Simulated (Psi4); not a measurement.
# U-wB97X-V/aug-cc-pVDZ run of SiF3 (trifluorosilyl)

What is the energy change on altering one bond length of SiF3 (trifluorosilyl) at U-wB97X-V/aug-cc-pVDZ? 

The results are computed with Psi4 1.11.

### 1 The system as given

SiF3 has 4 atoms, charge 0, and is taken as a doublet. As SMILES, `F[Si](F)F`. The coordinates come from a PBE0-D4/def2-TZVP relaxation.

Bond lengths: F1–Si2 1.581 Å, Si2–F3 1.581 Å, Si2–F4 1.581 Å. Angles: F1–Si2–F3 107.9°, F1–Si2–F4 107.9°, F3–Si2–F4 107.9°.

### 2 The energy at U-wB97X-V/aug-cc-pVDZ

f3si.json reads:

```json
{
  "schema_name": "qcschema_input",
  "schema_version": 1,
  "molecule": {
    "schema_name": "qcschema_molecule",
    "schema_version": 2,
    "symbols": ["F", "Si", "F", "F"],
    "geometry": [1.48315155, -0.95816673, 2.17639758, -0.53432006, 0.40262505, 0.44272504, -1.8788791, -1.68610813, -1.21762613, 0.93004761, 2.24164982, -1.40149648],
    "molecular_charge": 0,
    "molecular_multiplicity": 2,
    "fix_symmetry": "c1"
  },
  "driver": "energy",
  "model": {
    "method": "wb97x-v",
    "basis": "aug-cc-pVDZ"
  },
  "keywords": {
    "reference": "uks",
    "puream": true,
    "e_convergence": 1e-09,
    "d_convergence": 1e-08,
    "scf_type": "pk",
    "dft_radial_points": 99,
    "dft_spherical_points": 590,
    "maxiter": 100
  }
}
```

Run with:

```console
$ psi4 --qcschema f3si.json -n 1 --memory 1600MB
```

stdout, shortened:

```text
[...]
  Running in c1 symmetry.
[...]
  Nuclear repulsion =  176.798451345898798
[...]
  Multiplicity = 2
[...]
  Nalpha       = 21
  Nbeta        = 20
[...]
    Number of basis functions: 96
[...]
   @UKS iter   1:  -588.91066581585983   -5.86525e-01   6.09032e-03 ADIIS/DIIS
[...]
   @UKS iter  11:  -589.02653980237051   -6.59384e-12   3.94955e-09 DIIS
[...]
   @S^2 Observed:                7.509679527E-01
[...]
    Orbital Energies [Eh]
    ---------------------
    Alpha Occupied:
       1A    -66.307719     2A    -24.817803     3A    -24.817790
       4A    -24.817777     5A     -5.533693     6A     -3.884576
       7A     -3.884443     8A     -3.884443     9A     -1.384852
      10A     -1.355926    11A     -1.355904    12A     -0.732629
      13A     -0.654473    14A     -0.654456    15A     -0.627846
      16A     -0.597172    17A     -0.597163    18A     -0.570785
      19A     -0.570766    20A     -0.553769    21A     -0.376003
    Alpha Virtual:
      22A      0.053039    23A      0.053048    24A      0.057445
      25A      0.067760    26A      0.142584    27A      0.142621
[...]
  @UKS Final Energy:  -589.02653980237051
   => Energetics <=
    Nuclear Repulsion Energy =            176.7984513458987976
    One-Electron Energy =               -1170.1485146264662944
    Two-Electron Energy =                 442.5938480189563506
    DFT Exchange-Correlation Energy =     -38.4421263305036405
    Empirical Dispersion Energy =           0.0000000000000000
    VV10 Nonlocal Energy =                  0.1718017897441884
    Total Energy =                       -589.0265398023705075
[...]
 Multipole Moments:
 ------------------------------------------------------------------------------------
     Multipole            Electronic (a.u.)      Nuclear  (a.u.)        Total (a.u.)
 ------------------------------------------------------------------------------------
 L = 1.  Multiply by 2.5417464519 to convert [e a0] to [Debye]
 Dipole X            :          0.0486643           -0.3567990           -0.3081347
 Dipole Y            :         -0.0368637            0.2688580            0.2319943
 Dipole Z            :         -0.0404483            0.2956353            0.2551870
 Magnitude           :                                                    0.4624811
[...]
```

The result, in JSON:

```text
{
 "driver": "energy",
 "model": {
  "method": "wb97x-v",
  "basis": "aug-cc-pVDZ"
 },
 "success": true,
 "return_result": -589.0265398023705,
 "properties": {
  "calcinfo_nbasis": 96,
  "calcinfo_nmo": 96,
  "calcinfo_nalpha": 21,
  "calcinfo_nbeta": 20,
  "calcinfo_natom": 4,
  "nuclear_repulsion_energy": 176.7984513458988,
  "return_energy": -589.0265398023705,
  "scf_one_electron_energy": -1170.1485146264663,
  "scf_two_electron_energy": 442.59384801895635,
  "scf_vv10_energy": 0.17180178974418844,
  "scf_xc_energy": -38.44212633050364,
  "scf_dipole_moment": [-0.3081347321852411, 0.23199429245585979, 0.25518699048744975],
  "scf_total_energy": -589.0265398023705,
  "scf_iterations": 11
 }
}
```

Wall time 54 s (1 thread of Intel Xeon at 2.70GHz, shared host); peak memory 0.81 GiB.

### 3 The distorted shape

f3si.xyz reads:

```xyz
4
F3Si
F      0.944990    -0.615055     1.289313
Si    -0.282750     0.213060     0.234280
F     -0.994260    -0.892250    -0.644340
F      0.492160     1.186230    -0.741640
```

f3si_ase.py reads:

```python
import numpy as np
from ase.calculators.psi4 import Psi4
from ase.io import read

a = read('f3si.xyz')
calc = Psi4(atoms=a, method='wb97x-v', basis='aug-cc-pVDZ', memory='1600MB', num_threads=1, charge=0, multiplicity=2, label='calc', reference='uks')
calc.psi4.set_options({'puream': True, 'e_convergence': 1e-09, 'd_convergence': 1e-08, 'scf_type': 'pk', 'dft_radial_points': 99, 'dft_spherical_points': 590, 'maxiter': 100})
a.calc = calc

print(f'energy: {a.get_potential_energy():.6f} eV')
```

Run with:

```console
$ python f3si_ase.py
```

calc.dat, shortened:

```text
[...]
  Running in c1 symmetry.
[...]
  Nuclear repulsion =  168.918896705818327
[...]
  Multiplicity = 2
[...]
  Nalpha       = 21
  Nbeta        = 20
[...]
    Number of basis functions: 96
[...]
   @UKS iter   1:  -588.88487807662386   -7.53230e-01   6.25787e-03 DIIS/ADIIS
[...]
   @UKS iter  12:  -589.01373308578070   -6.13909e-12   9.80641e-09 DIIS
[...]
   @S^2 Observed:                7.517401893E-01
[...]
    Orbital Energies [Eh]
    ---------------------
    Alpha Occupied:
       1A    -66.331312     2A    -24.832973     3A    -24.832952
       4A    -24.785228     5A     -5.551953     6A     -3.903337
       7A     -3.903102     8A     -3.902077     9A     -1.389862
      10A     -1.369485    11A     -1.293183    12A     -0.735087
      13A     -0.661207    14A     -0.636042    15A     -0.628691
      16A     -0.594170    17A     -0.583286    18A     -0.578925
      19A     -0.531152    20A     -0.525641    21A     -0.394660
    Alpha Virtual:
      22A      0.047336    23A      0.049585    24A      0.054608
      25A      0.065905    26A      0.118319    27A      0.129984
[...]
  @UKS Final Energy:  -589.01373308578070
   => Energetics <=
    Nuclear Repulsion Energy =            168.9188967058183266
    One-Electron Energy =               -1154.4716528663216195
    Two-Electron Energy =                 434.7413601376063639
    DFT Exchange-Correlation Energy =     -38.3746433386033985
    Empirical Dispersion Energy =           0.0000000000000000
    VV10 Nonlocal Energy =                  0.1723062757196610
    Total Energy =                       -589.0137330857808138
[...]
 Multipole Moments:
 ------------------------------------------------------------------------------------
     Multipole            Electronic (a.u.)      Nuclear  (a.u.)        Total (a.u.)
 ------------------------------------------------------------------------------------
 L = 1.  Multiply by 2.5417464519 to convert [e a0] to [Debye]
 Dipole X            :         -0.2139088           -0.4073187           -0.6212275
 Dipole Y            :          0.1398363            0.3029337            0.4427700
 Dipole Z            :         -0.2756326            0.2522222           -0.0234104
 Magnitude           :                                                    0.7632280
[...]
```

On the terminal:

```text
energy: -16027.880065 eV
```

Wall time 57 s (1 thread of Intel Xeon at 2.70GHz, shared host); peak memory 0.85 GiB.

### 4 What came out

Level: U-wB97X-V/aug-cc-pVDZ.

| quantity | value |
| --- | --- |
| first shape: total energy | -589.02654 Eh |
| first shape: dipole moment | 1.18 D |
| first shape: HOMO energy (highest over α and β) | -10.23 eV |
| first shape: LUMO energy (lowest over α and β) | -1.81 eV |
| first shape: ⟨S²⟩ | 0.751 |
| distorted shape: total energy | -589.01373 Eh |
| distorted shape: dipole moment | 1.94 D |
| distorted shape: HOMO energy (highest over α and β) | -10.74 eV |
| distorted shape: LUMO energy (lowest over α and β) | -2.42 eV |
| distorted shape: ⟨S²⟩ | 0.752 |
| energy change with the F1–Si2 bond stretched from 1.581 to 1.818 Å | 0.348 eV |

In words: With the F1–Si2 bond stretched from 1.581 to 1.818 Å the energy rises by 0.35 eV (8.0 kcal/mol). The first shape isn't relaxed at this level, so the change isn't measured from a minimum.
